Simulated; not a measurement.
# C2CuN2 ([Cu(CN)2]-): the cost of one run

Method: the settings change from run to run; program: unnamed code, Gaussian basis.

## 1. The geometry

The structure was relaxed beforehand with r2SCAN-D4/def2-SVPD.

5 atoms, charge -1, spin multiplicity 1.

Atoms are counted from 1 here; the program's logs count them from 0.

Bond lengths: Cu1–C2 1.862 Å, Cu1–C4 1.862 Å, C2–N3 1.173 Å, C4–N5 1.173 Å. Angles: C2–Cu1–C4 179.9°, Cu1–C2–N3 179.7°, Cu1–C4–N5 179.8°.

## 2. wPBEh/aug-cc-pVDZ

Set apart from the defaults: charge 0, multiplicity 2.

Contents of in.yaml:

```yaml
crystal:
  periodic: [false, false, false]
  atoms:
    - {symbol: Cu, position_ang: [0.002971, 0.002515, -0.000020]}
    - {symbol: C, position_ang: [0.003278, 0.010632, 1.861844]}
    - {symbol: N, position_ang: [-0.002990, 0.013899, 3.034711]}
    - {symbol: C, position_ang: [-0.000211, -0.008547, -1.861846]}
    - {symbol: N, position_ang: [-0.003038, -0.018519, -3.034688]}
basis:
  gaussian: {orbitals: aug-cc-pVDZ}
magnetization: {spin_polarized: true, initial_magnetization: 1}
hamiltonian: {xc: {name: wPBEh}}
output: {forces: true}
```

Run with:

```sh
$ dft run in.yaml --threads 4 --pin off --events-out ev --progress --plain --max-ram 3916MiB
```

**Question.** How long does this run take on 4 threads of Arm Neoverse V2, shared host, and how much memory does it need?

About 19 s, with a peak of 0.67 GiB.
